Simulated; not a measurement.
# NiO3: one candidate structure, part 2 of 3

Where does NiO3 go from the start given, BiF3 (D0_3) type (Fm-3m, No. 225)?

DFT PBE, scalar-relativistic, plane waves, PAW. Earlier steps stand in the parts before.

## (4) Full relaxation

Contents of input.yaml:

```yaml
crystal:
  lattice:
    - [0.0, 2.5574936951, 2.5574936951]
    - [2.5574936951, 0.0, 2.5574936951]
    - [2.5574936951, 2.5574936951, 0.0]
  atoms:
    - { symbol: Ni, position: [0.0, 0.0, 0.0], spin: 1.48 }
    - { symbol: O, position: [0.5, 0.5, 0.5], spin: -1.58 }
    - { symbol: O, position: [0.25, 0.25, 0.25] }
    - { symbol: O, position: [0.75, 0.75, 0.75] }
basis:
  ecutwfc: 420
kpoints:
  mp_grid: { grid: [16, 16, 16] }
hamiltonian:
  xc: pbe
scf:
  occupations: { method: gaussian, width: 0.1 }
output:
  forces: true
  stress: true
  eigenvalues: true
  populations: true
magnetization:
  spin_polarized: true
relax:
  adjacent_minimum: "off"
  f_tol: 0.01
  max_steps: 80
  cell: { stress_tol: 0.05 }
```

Command:

```
$ dft run input.yaml --threads 1 --pin off --max-ram 2560MiB --backend cpu --events-out ev --progress --plain --runs-dir out
```

What it wrote:

```text
Warning: RAYON_NUM_THREADS=1 ignored (pool sized by the plan → 1); use --threads N
Engine: dft, x86_64-unknown-linux-gnu
Pseudopotentials: kind: paw
Pseudopotential: Ni, paw, valence charge 18, recommended cutoff 420 eV (normal), Ni.paw
Pseudopotential: O, paw, valence charge 6, recommended cutoff 420 eV (normal), O.paw
Functional definition: PBE
  parameter kappa = 0.804
  parameter beta = 0.06672455060314922
  exchange = pbe_x(kappa = kappa, mu = beta*pi^2/3)
  correlation = pbe_c(beta = beta)
Crystal: 4 atoms, lattice volume = 33.456 Å³
Basis set: ecut = 420 eV, 645 PW (Γ), exchange–correlation on 50×50×50 points (8 copies of the dense FFT grid, shifted against one another)
Bands: 24, of which v1, the nominal top of the filled ones, is band 18 counted from 1 (17 counted from 0)
Symmetry: 48 space group operations
Space group: Fm-3m (ITA 225), of the structure as read, at distance tolerance 3.2e-5 Å
Magnetic group: BNS 225.116 (UNI 1618), of the structure as read, at distance tolerance 3.2e-5 Å
k-points: 145 of 4096
Non-local potential: Ni, projectors of the file, l = 0: 3, l = 1: 2, l = 2: 3, l = 3: 1
Non-local potential: O, projectors of the file, l = 0: 2, l = 1: 2, l = 2: 1
PAW form: soft (Blöchl's): semilocal exchange-correlation on the pseudo side does not see the compensation charge
PAW one-centre angular grid: Ni, 590 points (default); XC on 64 Gauss nodes
PAW one-centre angular grid: O, 110 points (default); XC on 64 Gauss nodes
Initial density: superposition of atomic densities (chi_scale 0.1, normalization cell, long waves kept (reshape's long-wave potential 0.00 eV rms))
Starting moments: Σ|m| = 3.06 μB on 2 of 4 sites
Initial wavefunctions: pseudopotential atomic-orbital guess
Functional: x = pbe(κ = 0.804, μ = 0.2195149727645171), c = pbe(β = 0.06672455060314922)
SCF iter   1: F=—  HF=-7532.671483 eV  |F-HF|=—  |Δ(HF+E_count)|=         —  Δρ=2.53e-1 (↑1.31e-1 ↓2.53e-1)  dr2=4.00e1  dr2_m=1.29e0  M=-0.440 μB ∫|m|=2.308 μB  β_m=0.30  ethr=3.10e-3  ⟨swp⟩=4.2  Hψ=26064  notcnv=0
Mixer restart at iter 1: flushing history
preconditioner: auto → Kerker (q_TF=auto, 2.762 Å⁻¹)  [metal: Δε(μ)=0.004 eV  Ē_g=11.948 eV  σ=0.100 eV  W_gap=0.02  n_scr=14 (ndim 8)  ℏωp=34.0 eV  f_vac=0.000  D(μ)=3.15/eV (n_scr^D=50)]
spin=Collinear: Kerker preconditioning applied to the charge; magnetization (m = ρ↑ − ρ↓) channel mixes plain (no charge-response kernel on spin).
SCF iter   2: F=—  HF=-7531.648225 eV  |F-HF|=—  |Δ(HF+E_count)|=    1.02e0  Δρ=4.98e-2 (↑4.98e-2 ↓4.74e-2)  dr2=3.37e0  dr2_m=1.25e-1  M=-0.243 μB ∫|m|=2.828 μB  β_m=0.32  ethr=3.10e-3  ⟨swp⟩=3.1  Hψ=17784  notcnv=0  defer=341
SCF iter   3: F=—  HF=-7531.020537 eV  |F-HF|=—  |Δ(HF+E_count)|=   6.28e-1  Δρ=3.56e-2 (↑3.09e-2 ↓3.56e-2)  dr2=1.68e0  dr2_m=6.70e-2  M=-0.278 μB ∫|m|=2.802 μB  β_m=0.49  ethr=3.10e-3  ⟨swp⟩=2.5  Hψ=11949  notcnv=0  defer=415
SCF iter   4: F=—  HF=-7530.511083 eV  |F-HF|=—  |Δ(HF+E_count)|=   5.09e-1  Δρ=2.70e-2 (↑1.43e-2 ↓2.70e-2)  dr2=2.01e-1  dr2_m=1.84e-2  M=-0.300 μB ∫|m|=2.806 μB  β_m=0.75  ethr=3.10e-3  ⟨swp⟩=2.3  Hψ=12220  notcnv=0  defer=414
SCF iter   5: F=—  HF=-7530.810984 eV  |F-HF|=—  |Δ(HF+E_count)|=         —  Δρ=3.54e-2 (↑5.45e-3 ↓3.54e-2)  dr2=2.22e-1  dr2_m=1.11e-1  M=-0.197 μB ∫|m|=2.932 μB  β_m=0.75  ethr=5.59e-4  ⟨swp⟩=2.2  Hψ=13453  notcnv=0  defer=415
Mixer restart at iter 5: flushing history
SCF iter   6: F=—  HF=-7530.908973 eV  |F-HF|=—  |Δ(HF+E_count)|=   9.80e-2  Δρ=2.00e-2 (↑1.81e-2 ↓2.00e-2)  dr2=2.82e-1  dr2_m=6.79e-3  M=-0.266 μB ∫|m|=2.797 μB  β_m=0.61  ethr=5.59e-4  ⟨swp⟩=2.3  Hψ=13659  notcnv=0  defer=415
SCF iter   7: F=—  HF=-7530.847452 eV  |F-HF|=—  |Δ(HF+E_count)|=   6.15e-2  Δρ=1.96e-2 (↑1.86e-3 ↓1.96e-2)  dr2=8.88e-2  dr2_m=3.32e-2  M=-0.196 μB ∫|m|=2.984 μB  β_m=0.67  ethr=5.59e-4  ⟨swp⟩=2.2  Hψ=14786  notcnv=0  defer=410
SCF iter   8: F=—  HF=-7530.849072 eV  |F-HF|=—  |Δ(HF+E_count)|=   1.62e-3  Δρ=9.33e-3 (↑1.75e-3 ↓9.33e-3)  dr2=2.60e-2  dr2_m=5.09e-3  M=-0.216 μB ∫|m|=2.985 μB  β_m=0.61  ethr=2.47e-4  ⟨swp⟩=1.4  Hψ=7284  notcnv=0  defer=410
SCF iter   9: F=—  HF=-7530.844628 eV  |F-HF|=—  |Δ(HF+E_count)|=   4.44e-3  Δρ=8.06e-4 (↑8.06e-4 ↓6.74e-4)  dr2=1.04e-4  dr2_m=1.35e-4  M=-0.237 μB ∫|m|=2.975 μB  β_m=0.80  ethr=7.22e-5  ⟨swp⟩=2.1  Hψ=10100  notcnv=0  defer=410
SCF iter  10: F=—  HF=-7530.844946 eV  |F-HF|=—  |Δ(HF+E_count)|=   3.19e-4  Δρ=5.90e-4 (↑4.91e-4 ↓5.90e-4)  dr2=1.92e-4  dr2_m=2.82e-5  M=-0.246 μB ∫|m|=2.973 μB  β_m=0.90  ethr=2.88e-7  ⟨swp⟩=2.2  Hψ=12552  notcnv=0  defer=410
SCF iter  11: F=—  HF=-7530.844959 eV  |F-HF|=—  |Δ(HF+E_count)|=   1.29e-5  Δρ=1.95e-4 (↑1.95e-4 ↓1.61e-4)  dr2=7.32e-6  dr2_m=7.06e-6  M=-0.247 μB ∫|m|=2.976 μB  β_m=0.95  ethr=2.88e-7  ⟨swp⟩=2.3  Hψ=9031  notcnv=0  defer=410
SCF iter  12: F=—  HF=-7530.844923 eV  |F-HF|=—  |Δ(HF+E_count)|=   3.60e-5  Δρ=1.08e-4 (↑1.08e-4 ↓3.99e-5)  dr2=2.85e-6  dr2_m=1.47e-6  M=-0.248 μB ∫|m|=2.977 μB  β_m=0.97  ethr=2.03e-8  ⟨swp⟩=2.1  Hψ=10503  notcnv=0  defer=410
SCF iter  13: F=—  HF=-7530.844924 eV  |F-HF|=—  |Δ(HF+E_count)|=   5.57e-7  Δρ=3.96e-5 (↑3.96e-5 ↓2.47e-5)  dr2=5.66e-7  dr2_m=2.14e-7  M=-0.249 μB ∫|m|=2.978 μB  β_m=0.99  ethr=7.92e-9  ⟨swp⟩=1.5  Hψ=8381  notcnv=0  defer=410
SCF iter  14: F=—  HF=-7530.844924 eV  |F-HF|=—  |Δ(HF+E_count)|=   2.95e-8  Δρ=1.50e-5 (↑2.91e-6 ↓1.50e-5)  dr2=7.34e-8  dr2_m=1.77e-8  M=-0.249 μB ∫|m|=2.979 μB  β_m=0.98  ethr=1.57e-9  ⟨swp⟩=1.5  Hψ=8703  notcnv=0  defer=410
SCF iter  15: F=-7530.844924 eV  HF=-7530.844924 eV  |F-HF|=9.60e-9  |Δ(HF+E_count)|=   4.98e-9  Δρ=3.21e-6 (↑3.19e-6 ↓3.21e-6)  dr2=1.09e-8  dr2_m=8.19e-10  M=-0.249 μB ∫|m|=2.979 μB  ethr=2.04e-10  ⟨swp⟩=6.9  Hψ=27865  notcnv=0
SCF 1 converged in 15 iterations: F = -7530.844924 eV  dr2 = 1.09e-8
relax step   1: F+E_penalty+E_count = -7530.84492369 eV  Δ(F+E_penalty+E_count) = +0.000e0 eV  max|allowed force component| = 5.204e-18 eV/Å  Δτ_max = 0.0000 Å  P = -0.196 GPa  Ω = 33.456 Å³  (15 SCF iters, dr2 threshold 1.00e-7 eV, accepted)
Crystal: 4 atoms, lattice volume = 33.434 Å³
Initial density: handed on by an earlier stage of this run
Starting moments: Σ|m| = 3.06 μB on 2 of 4 sites; this step starts from the density that it was given
Initial wavefunctions: those handed on with the density
iter 1 solved again at ethr=3.60e-9 eV; its pass at ethr=3.10e-3 eV (dr2=1.29e-6 eV) is discarded
SCF iter   1: F=—  HF=-7530.845092 eV  |F-HF|=—  |Δ(HF+E_count)|=         —  Δρ=5.37e-5 (↑4.15e-5 ↓5.37e-5)  dr2=1.03e-6  dr2_m=4.15e-7  M=-0.249 μB ∫|m|=2.978 μB  β_m=0.65  ethr=3.60e-9  ⟨swp⟩=2.0  Hψ=32251  notcnv=0
preconditioner: auto → none  [metal: Δε(μ)=0.012 eV  Ē_g=12.347 eV  σ=0.100 eV  W_gap=0.07  n_scr=8 (ndim 8)  ℏωp=34.0 eV  f_vac=0.000  D(μ)=1.98/eV (n_scr^D=14)]
SCF iter   2: F=—  HF=-7530.845092 eV  |F-HF|=—  |Δ(HF+E_count)|=   9.82e-8  Δρ=6.70e-5 (↑6.70e-5 ↓2.39e-5)  dr2=1.08e-6  dr2_m=4.18e-7  M=-0.249 μB ∫|m|=2.977 μB  β_m=0.30  ethr=2.85e-9  ⟨swp⟩=2.0  Hψ=10843  notcnv=0
SCF iter   3: F=—  HF=-7530.845092 eV  |F-HF|=—  |Δ(HF+E_count)|=   9.46e-8  Δρ=2.47e-5 (↑2.47e-5 ↓2.34e-5)  dr2=5.94e-8  dr2_m=1.54e-7  M=-0.249 μB ∫|m|=2.977 μB  β_m=0.39  ethr=2.85e-9  ⟨swp⟩=2.1  Hψ=9709  notcnv=0
SCF iter   4: F=—  HF=-7530.845092 eV  |F-HF|=—  |Δ(HF+E_count)|=   1.57e-7  Δρ=1.60e-5 (↑1.35e-5 ↓1.60e-5)  dr2=5.72e-8  dr2_m=5.53e-8  M=-0.249 μB ∫|m|=2.977 μB  β_m=0.52  ethr=1.65e-10  ⟨swp⟩=2.0  Hψ=10252  notcnv=0
SCF iter   5: F=—  HF=-7530.845092 eV  |F-HF|=—  |Δ(HF+E_count)|=   6.20e-8  Δρ=8.01e-6 (↑8.01e-6 ↓3.42e-6)  dr2=1.70e-8  dr2_m=6.29e-9  M=-0.249 μB ∫|m|=2.977 μB  β_m=0.50  ethr=1.59e-10  ⟨swp⟩=2.1  Hψ=11286  notcnv=0
SCF iter   6: F=—  HF=-7530.845092 eV  |F-HF|=—  |Δ(HF+E_count)|=   1.14e-9  Δρ=6.74e-6 (↑2.03e-6 ↓6.74e-6)  dr2=6.86e-9  dr2_m=4.33e-9  M=-0.249 μB ∫|m|=2.977 μB  β_m=0.63  ethr=4.72e-11  ⟨swp⟩=2.1  Hψ=10300  notcnv=0
SCF iter   7: F=—  HF=-7530.845092 eV  |F-HF|=—  |Δ(HF+E_count)|=   1.77e-8  Δρ=1.48e-5 (↑8.23e-6 ↓1.48e-5)  dr2=1.24e-7  dr2_m=1.15e-8  M=-0.249 μB ∫|m|=2.977 μB  β_m=0.82  ethr=1.91e-11  ⟨swp⟩=2.1  Hψ=10407  notcnv=0
SCF iter   8: F=-7530.845092 eV  HF=-7530.845092 eV  |F-HF|=3.22e-9  |Δ(HF+E_count)|=   7.28e-9  Δρ=2.72e-6 (↑1.32e-6 ↓2.72e-6)  dr2=3.65e-9  dr2_m=4.85e-10  M=-0.249 μB ∫|m|=2.977 μB  ethr=1.91e-11  ⟨swp⟩=1.6  Hψ=18309  notcnv=0
SCF 2 converged in 8 iterations: F = -7530.845092 eV  dr2 = 3.65e-9
relax step   2: F+E_penalty+E_count = -7530.84509218 eV  Δ(F+E_penalty+E_count) = -1.685e-4 eV  max|allowed force component| = 1.966e-17 eV/Å  Δτ_max = 0.0000 Å  P = -0.084 GPa  Ω = 33.434 Å³  energy of the carried Pulay correction = +1.495e-4 eV  (8 SCF iters, dr2 threshold 9.61e-8 eV, accepted)
Crystal: 4 atoms, lattice volume = 33.418 Å³
iter 1 solved again at ethr=2.00e-9 eV; its pass at ethr=3.10e-3 eV (dr2=7.19e-7 eV) is discarded
SCF iter   1: F=—  HF=-7530.845208 eV  |F-HF|=—  |Δ(HF+E_count)|=         —  Δρ=3.99e-5 (↑3.13e-5 ↓3.99e-5)  dr2=5.69e-7  dr2_m=2.31e-7  M=-0.249 μB ∫|m|=2.976 μB  β_m=0.65  ethr=2.00e-9  ⟨swp⟩=2.0  Hψ=32275  notcnv=0
preconditioner: auto → none  [metal: Δε(μ)=0.013 eV  Ē_g=12.351 eV  σ=0.100 eV  W_gap=0.07  n_scr=8 (ndim 8)  ℏωp=34.0 eV  f_vac=0.000  D(μ)=1.98/eV (n_scr^D=14)]
SCF iter   2: F=—  HF=-7530.845208 eV  |F-HF|=—  |Δ(HF+E_count)|=   6.02e-8  Δρ=4.91e-5 (↑4.91e-5 ↓1.74e-5)  dr2=5.67e-7  dr2_m=2.23e-7  M=-0.249 μB ∫|m|=2.976 μB  β_m=0.48  ethr=1.58e-9  ⟨swp⟩=2.0  Hψ=10829  notcnv=0
SCF iter   3: F=—  HF=-7530.845208 eV  |F-HF|=—  |Δ(HF+E_count)|=   1.63e-8  Δρ=1.87e-5 (↑9.42e-6 ↓1.87e-5)  dr2=1.18e-7  dr2_m=4.11e-8  M=-0.249 μB ∫|m|=2.976 μB  β_m=0.49  ethr=1.57e-9  ⟨swp⟩=2.0  Hψ=10617  notcnv=0
SCF iter   4: F=—  HF=-7530.845208 eV  |F-HF|=—  |Δ(HF+E_count)|=   4.11e-8  Δρ=1.09e-5 (↑7.25e-6 ↓1.09e-5)  dr2=1.53e-8  dr2_m=2.18e-8  M=-0.249 μB ∫|m|=2.976 μB  β_m=0.58  ethr=3.27e-10  ⟨swp⟩=2.1  Hψ=8875  notcnv=0
SCF iter   5: F=—  HF=-7530.845208 eV  |F-HF|=—  |Δ(HF+E_count)|=   3.66e-8  Δρ=5.53e-6 (↑5.53e-6 ↓2.63e-6)  dr2=4.09e-9  dr2_m=4.01e-9  M=-0.249 μB ∫|m|=2.976 μB  β_m=0.56  ethr=4.25e-11  ⟨swp⟩=2.0  Hψ=12120  notcnv=0
SCF iter   6: F=—  HF=-7530.845208 eV  |F-HF|=—  |Δ(HF+E_count)|=   4.01e-9  Δρ=6.03e-6 (↑1.40e-6 ↓6.03e-6)  dr2=8.86e-9  dr2_m=3.11e-9  M=-0.249 μB ∫|m|=2.976 μB  β_m=0.54  ethr=1.14e-11  ⟨swp⟩=2.1  Hψ=11774  notcnv=0
SCF iter   7: F=—  HF=-7530.845208 eV  |F-HF|=—  |Δ(HF+E_count)|=   6.70e-9  Δρ=6.32e-6 (↑6.32e-6 ↓1.54e-6)  dr2=2.37e-8  dr2_m=1.89e-9  M=-0.249 μB ∫|m|=2.976 μB  β_m=0.71  ethr=1.14e-11  ⟨swp⟩=2.0  Hψ=11886  notcnv=0
SCF iter   8: F=-7530.845208 eV  HF=-7530.845208 eV  |F-HF|=3.81e-9  |Δ(HF+E_count)|=   2.12e-9  Δρ=3.30e-6 (↑7.38e-7 ↓3.30e-6)  dr2=4.32e-9  dr2_m=6.13e-10  M=-0.249 μB ∫|m|=2.976 μB  ethr=1.14e-11  ⟨swp⟩=1.5  Hψ=19296  notcnv=0
SCF 3 converged in 8 iterations: F = -7530.845208 eV  dr2 = 4.32e-9
relax step   3: F+E_penalty+E_count = -7530.84520829 eV  Δ(F+E_penalty+E_count) = -1.161e-4 eV  max|allowed force component| = 3.238e-17 eV/Å  Δτ_max = 0.0000 Å  P = +0.000 GPa  Ω = 33.418 Å³  energy of the carried Pulay correction = +2.613e-4 eV  (8 SCF iters, dr2 threshold 1.76e-8 eV, accepted)
Initial wavefunctions: pseudopotential atomic-orbital guess (no wavefunctions were taken with the density)
iter 1 solved again at ethr=5.48e-9 eV; its pass at ethr=3.10e-3 eV (dr2=1.97e-6 eV) is discarded
SCF iter   1: F=—  HF=-7530.844890 eV  |F-HF|=—  |Δ(HF+E_count)|=         —  Δρ=1.15e-5 (↑1.15e-5 ↓1.08e-5)  dr2=5.49e-8  dr2_m=1.23e-8  M=-0.249 μB ∫|m|=2.976 μB  β_m=0.65  ethr=5.48e-9  ⟨swp⟩=3.3  Hψ=46668  notcnv=0
SCF iter   2: F=—  HF=-7530.844890 eV  |F-HF|=—  |Δ(HF+E_count)|=   3.25e-8  Δρ=1.59e-5 (↑1.59e-5 ↓1.04e-5)  dr2=1.81e-7  dr2_m=1.09e-8  M=-0.249 μB ∫|m|=2.976 μB  β_m=0.30  ethr=1.53e-10  ⟨swp⟩=2.0  Hψ=11368  notcnv=0
SCF iter   3: F=—  HF=-7530.844890 eV  |F-HF|=—  |Δ(HF+E_count)|=   1.11e-8  Δρ=4.33e-6 (↑3.08e-6 ↓4.33e-6)  dr2=2.74e-9  dr2_m=4.57e-10  M=-0.249 μB ∫|m|=2.976 μB  β_m=0.48  ethr=1.53e-10  ⟨swp⟩=2.0  Hψ=10629  notcnv=0
SCF iter   4: F=—  HF=-7530.844890 eV  |F-HF|=—  |Δ(HF+E_count)|=   1.24e-8  Δρ=2.35e-6 (↑2.29e-6 ↓2.35e-6)  dr2=3.47e-9  dr2_m=7.57e-10  M=-0.249 μB ∫|m|=2.976 μB  β_m=0.45  ethr=7.60e-12  ⟨swp⟩=2.0  Hψ=11047  notcnv=0
SCF iter   5: F=—  HF=-7530.844890 eV  |F-HF|=—  |Δ(HF+E_count)|=   1.60e-9  Δρ=1.54e-6 (↑1.54e-6 ↓9.09e-7)  dr2=6.02e-10  dr2_m=3.47e-10  M=-0.249 μB ∫|m|=2.976 μB  β_m=0.61  ethr=7.60e-12  ⟨swp⟩=2.1  Hψ=9262  notcnv=0
SCF iter   6: F=—  HF=-7530.844890 eV  |F-HF|=—  |Δ(HF+E_count)|=  8.91e-10  Δρ=1.28e-6 (↑4.46e-7 ↓1.28e-6)  dr2=4.52e-10  dr2_m=1.37e-10  M=-0.249 μB ∫|m|=2.976 μB  β_m=0.61  ethr=1.67e-12  ⟨swp⟩=2.1  Hψ=10437  notcnv=0
SCF iter   7: F=—  HF=-7530.844890 eV  |F-HF|=—  |Δ(HF+E_count)|=  1.36e-10  Δρ=3.23e-7 (↑1.96e-7 ↓3.23e-7)  dr2=9.39e-12  dr2_m=1.83e-11  M=-0.249 μB ∫|m|=2.976 μB  β_m=0.80  ethr=1.26e-12  ⟨swp⟩=2.2  Hψ=10060  notcnv=0
SCF iter   8: F=—  HF=-7530.844890 eV  |F-HF|=—  |Δ(HF+E_count)|=  4.00e-11  Δρ=3.90e-7 (↑1.17e-7 ↓3.90e-7)  dr2=6.71e-11  dr2_m=7.67e-12  M=-0.249 μB ∫|m|=2.976 μB  β_m=0.90  ethr=1.00e-12  ⟨swp⟩=1.4  Hψ=7677  notcnv=0
SCF iter   9: F=-7530.844890 eV  HF=-7530.844890 eV  |F-HF|=2.00e-11  |Δ(HF+E_count)|=  3.64e-12  Δρ=2.35e-7 (↑4.94e-8 ↓2.35e-7)  dr2=2.21e-11  dr2_m=2.96e-12  M=-0.249 μB ∫|m|=2.976 μB  ethr=1.00e-12  ⟨swp⟩=2.0  Hψ=19533  notcnv=0
SCF 4 converged in 9 iterations: F = -7530.844890 eV  dr2 = 2.21e-11
relax step   4: F+E_penalty+E_count = -7530.84489017 eV  Δ(F+E_penalty+E_count) = +3.181e-4 eV  max|allowed force component| = 2.776e-17 eV/Å  Δτ_max = 0.0000 Å  P = -0.014 GPa  Ω = 33.418 Å³  stress off target by 1.40e-2 GPa  SCF on the basis re-selected at this cell (its energy is not comparable with the rows above)  (9 SCF iters)
basis re-selected at this cell: Δ(F+E_penalty+E_count) = +3.181e-4 eV, ΔP = -0.014 GPa vs the last step (what re-selecting the basis moved, of the pressure what is left beyond the Pulay correction that the steps carried, after the strain that the cell walked since its last selection, with what the two solves' SCF thresholds leave and, on support functions, any second-order correction that the steps lacked; it is no measure of the basis error at this ecutwfc). This SCF's stress stands 1.40e-2 GPa from its target on what of the cell is left free (relax.cell.stress_tol is 5.00e-2 GPa) and its largest allowed force component is 2.78e-17 eV/Å (relax.f_tol is 1.00e-2 eV/Å): within both
SCF converged after 9 iterations
Magnetization: -0.2492 μB (17.8754 up, 18.1246 down)
Absolute magnetization: 2.9752 μB (∫|ρ↑−ρ↓|, with the PAW one-centre terms)
Spin contamination: 1.5256 ħ² per cell (⟨S²⟩ above its minimum at these occupations)
Per-site moments (μB) at R_I (Å): [(1.3116244785615143, 0.9132828254166964), (-1.418905629779014, 0.9132828254166964), (-0.04784088688760266, 0.9132828254166964), (-0.04784088688760267, 0.9132828254166964)]
Free energy (F): -7530.844890 eV
Harris-Foulkes:  -7530.844890 eV  (|F-HF|=2.00e-11)
Internal energy: -7530.834988 eV  (E = F + TS)
E sigma→0 (E₀):  -7530.839939 eV
Entropy (-TS):   -0.009902 eV (-2.475 meV/atom)
Fermi energy:    10.062117 eV
--- Per-component energies (eV) ---
  E_band       = -396.100906
  E_kinetic    = 784.839049
  E_local      = -4684.010779  (includes V_loc(G=0)·N_el)
  E_nonlocal   = 784.753344
  E_hartree    = 1863.651273
  E_xc         = -298.934451
  E_vxc        = -382.247152  (∫ρ·V_xc dr)
  E_paw        = -2099.759640  (= ΣΔE_a)
  E_vpaw       = -626.744808  (= ΣTr[D̂ρ^β])
  E_aug_tail   = 0.007211  (compensation charges beyond the density's cutoff)
  E_ewald      = -3881.380996
  E_smearing   = -0.009902  (= −TS)
  E_closure    = -0.000000  (closes the sum)
  Σ components = -7530.844890   (vs F -7530.844890, Δ=0.00e0)
--- Forces (eV/Å), atoms counted from 1 ---
  atom   1  Ni    -0.00000000     0.00000000     0.00000000
  atom   2  O      0.00000000     0.00000000    -0.00000000
  atom   3  O      0.00000000     0.00000000     0.00000000
  atom   4  O     -0.00000000    -0.00000000    -0.00000000
  max |Σ_I F_I| component: 4.63e-18 eV/Å
--- Stress (GPa, compression-positive) ---
       -0.014008      -0.000000       0.000000
       -0.000000      -0.014008      -0.000000
        0.000000      -0.000000      -0.014008
  P = ⅓ Tr σ = -0.0140 GPa (-0.140 kbar)
--- Band table (eV; the first three rows and the last of 290) ---
  k-point 0 ↑: bands = ["-94.4875", "-54.8367", "-54.8367", "-54.8367", "-10.0684", "-5.9126", "-4.0817", "4.8884", "4.8884", "4.8884", "7.4639", "7.4639", "7.4639", "7.8620", "7.8620", "9.6948", "9.6948", "9.6948", "10.1994", "10.1994", "10.1994", "16.4786", "24.1262", "24.1262"]
  k-point 1 ↑: bands = ["-94.4874", "-54.8368", "-54.8368", "-54.8368", "-10.0287", "-5.9431", "-4.1210", "4.8851", "4.8942", "4.8942", "7.3110", "7.3110", "7.6071", "8.0238", "8.0238", "9.2936", "9.5696", "9.5696", "10.3198", "10.3198", "10.4313", "16.6298", "24.0282", "24.0282"]
  k-point 2 ↑: bands = ["-94.4874", "-54.8370", "-54.8368", "-54.8368", "-9.9109", "-6.0335", "-4.2348", "4.9078", "4.9078", "4.9095", "7.0841", "7.0841", "7.9794", "8.2771", "8.2771", "8.6280", "9.3271", "9.3271", "10.5473", "10.5473", "10.6335", "17.0246", "23.8178", "23.8178"]
  k-point 144 ↓: bands = ["-92.8260", "-53.2189", "-53.2189", "-53.2182", "-8.8344", "-7.4014", "-7.4014", "2.7935", "5.0210", "5.0210", "6.0860", "7.9626", "8.3699", "8.6084", "8.6084", "9.0539", "9.4311", "9.4965", "10.5192", "10.5192", "11.0730", "18.5135", "24.2001", "24.2001"]
--- Relaxed structure (3 steps of the walk, 3 accepted, 1 SCFs on fresh bases) ---
  F+E_penalty+E_count = -7530.84489017 eV   max|allowed force component| = 2.776e-17 eV/Å   (the final SCF, on the basis selected at the relaxed cell)
  cell:  # Å, volume = 33.4181 Å³
    - [-2.3884556404198073e-34, 2.5565288974574143, 2.5565288974574143]
    - [2.5565288974574143, -3.550837385424114e-34, 2.5565288974574143]
    - [2.5565288974574143, 2.5565288974574143, -2.8979928437093666e-34]
  atoms:
    - { symbol: Ni, position: [7.966876107374447e-37, -4.4491938876568074e-36, -4.044721716051642e-37] }
    - { symbol: O, position: [0.5, 0.5, 0.5] }
    - { symbol: O, position: [0.25, 0.25, 0.25] }
    - { symbol: O, position: [0.75, 0.75, 0.75] }
--- Löwdin populations: 4 sites ---
  site symbol       q [e]    m [muB]
     0     Ni     16.7514     1.2788
     1      O      6.1495    -1.4919
     2      O      6.4942    -0.0185
     3      O      6.4942    -0.0185
  spilling = 0.003073 (of n_electrons = 36.000000)
```

Wall time 34 s (1 thread of Intel Xeon 6975P-C (Granite Rapids), shared host); peak memory 0.5 GiB.

Relaxation path:

```
step  energy from step 1 (eV/cell)  largest force component (eV/Å)  pressure (GPa)  volume (Å³)
   1                        0.0000                          0.0000           -0.20        33.46
   2                       -0.0002                          0.0000           -0.08        33.43
   3                       -0.0003                          0.0000            0.00        33.42
   4                        0.0000                          0.0000           -0.01        33.42
```

Step 1 is the start. Step 4 repeats the geometry before it on a plane-wave basis chosen anew for that cell, so its energy need not be comparable with the rows above.

Lengths and angles in the start's conventional setting:

|  | before | after | change |
| --- | --- | --- | --- |
| a (Å) | 5.115 | 5.113 | 0.0 % |
| b (Å) | 5.115 | 5.113 | 0.0 % |
| c (Å) | 5.115 | 5.113 | 0.0 % |
| volume (Å³/atom) | 8.36 | 8.35 | -0.1 % |
| shortest distance (Å) | 2.215 | 2.214 | 0.0 % |
| space group (0.01 Å) | Fm-3m | Fm-3m | same |

The run keeps the 48 symmetry operations of the start, so it could not have lowered the symmetry.

By site:

| atom | moment in the atom's sphere (μB) | Löwdin electrons |
| --- | --- | --- |
| Ni1 | 1.31 | 16.75 |
| O2 | -1.42 | 6.15 |
| O3 | -0.05 | 6.49 |
| O4 | -0.05 | 6.49 |

(Continued in part 3 of 3.)
